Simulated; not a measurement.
# Hf2Mg2C3: a trial structure relaxed

The task: take a trial cell of Hf2Mg2C3 to zero force and stress.

Computed with an electronic-structure code (DFT PBE, scalar-relativistic, plane waves, PAW, unless a step's input says otherwise).

## (1) The starting structure

It takes space group Pmmm (No. 47, orthorhombic). The conventional cell has a = 4.314 Å, b = 4.314 Å, c = 8.629 Å, α = 90.00°, β = 90.00°, γ = 90.00°. Around Mg (site symmetry mmm) lie 4 C at 2.16 Å. Around Mg (site symmetry mmm) lie 2 C at 2.16 Å. Hf (site symmetry mm2) has 6 C at 3.05 Å as nearest neighbours. C (site symmetry mmm) has 2 Mg at 2.16 Å and 4 Hf at 3.05 Å as nearest neighbours.

Structure file:

```cif
data_structure
_symmetry_space_group_name_H-M 'P 1'
_symmetry_Int_Tables_number 1
_cell_length_a 4.3145
_cell_length_b 4.3145
_cell_length_c 8.6289
_cell_angle_alpha 90.000
_cell_angle_beta 90.000
_cell_angle_gamma 90.000
_cell_volume 160.62
loop_
_atom_site_label
_atom_site_type_symbol
_atom_site_fract_x
_atom_site_fract_y
_atom_site_fract_z
_atom_site_occupancy
Mg1 Mg 0.00000 0.00000 0.00000 1
Mg2 Mg 0.00000 0.00000 0.50000 1
Hf1 Hf 0.50000 0.50000 0.25000 1
Hf2 Hf 0.50000 0.50000 0.75000 1
C1 C 0.50000 0.00000 0.00000 1
C2 C 0.50000 0.00000 0.50000 1
C3 C 0.00000 0.50000 0.00000 1
```

Recipe of the guess: ordered vacancies on the anion sites of perovskite (Pmmm, No. 47). Its size is a rough estimate.

## (2) A first look at the guess

input.yaml

```yaml
crystal:
  lattice:
    - [4.31445759, 0.0, 0.0]
    - [0.0, 4.31445759, 0.0]
    - [0.0, 0.0, 8.62891518]
  atoms:
    - { symbol: Mg, position: [0.0, 0.0, 0.0] }
    - { symbol: Mg, position: [0.0, 0.0, 0.5] }
    - { symbol: Hf, position: [0.5, 0.5, 0.25] }
    - { symbol: Hf, position: [0.5, 0.5, 0.75] }
    - { symbol: C, position: [0.5, 0.0, 0.0] }
    - { symbol: C, position: [0.5, 0.0, 0.5] }
    - { symbol: C, position: [0.0, 0.5, 0.0] }
basis:
  ecutwfc: 420
kpoints:
  mp_grid: { grid: [4, 4, 2] }
hamiltonian:
  xc: pbe
scf:
  occupations: { method: gaussian, width: 0.1 }
  lower_state_search: "off"
output:
  forces: true
  stress: true
  eigenvalues: true
```

On the command line:

```sh
$ dft run input.yaml --threads 1 --pin off --max-ram 2560MiB --backend cpu --events-out ev --progress --plain --runs-dir out
```

The log of the run, cut to the lines that bear on the results:

```text
Warning: RAYON_NUM_THREADS=1 ignored (pool sized by the plan → 1); use --threads N
[...]
Pseudopotentials: kind: paw
Pseudopotential: Mg, paw, valence charge 10, recommended cutoff 420 eV (normal), Mg.paw
Pseudopotential: Hf, paw, valence charge 26, recommended cutoff 420 eV (normal), Hf.paw
Pseudopotential: C, paw, valence charge 4, recommended cutoff 420 eV (normal), C.paw
Functional definition: PBE
[...]
Crystal: 7 atoms, lattice volume = 160.623 Å³
Basis set: ecut = 420 eV, 3093 PW (Γ), exchange–correlation on 60×60×120 points (8 copies of the dense FFT grid, shifted against one another)
Bands: 51, of which v1, the nominal top of the filled ones, is band 42 counted from 1 (41 counted from 0)
Symmetry: 8 space group operations
[...]
E sigma→0 (E₀):  -36031.047581 eV
Entropy (-TS):   -0.035999 eV (-5.143 meV/atom)
Fermi energy:    7.354426 eV
[...]
--- Forces (eV/Å), atoms counted from 1 ---
  atom   1  Mg    -0.00000000     0.00000000     0.00000000
  atom   2  Mg     0.00000000     0.00000000     0.00000000
  atom   3  Hf     0.00000000     0.00000000    -1.27765628
  atom   4  Hf     0.00000000     0.00000000     1.27765628
  atom   5  C     -0.00000000     0.00000000     0.00000000
  atom   6  C      0.00000000     0.00000000     0.00000000
  atom   7  C      0.00000000     0.00000000     0.00000000
[...]
--- Stress (GPa, compression-positive) ---
      -11.190470       0.000000       0.000000
        0.000000     -19.261188       0.000000
        0.000000       0.000000     -28.903308
  P = ⅓ Tr σ = -19.7850 GPa (-197.850 kbar)
--- Band table (eV; the first three rows and the last of 18) ---
[...]
```

It took 4.2 s on 1 thread of AMD EPYC 9R14 (Zen 4), shared host; peak memory 0.48 GiB.

From the probe: pressure -19.8 GPa, largest force 1.28 eV/Å, gap on this mesh none (metal). A guess like this is first relaxed loosely on the coarse mesh.

(Part 1 of 4 ends here.)
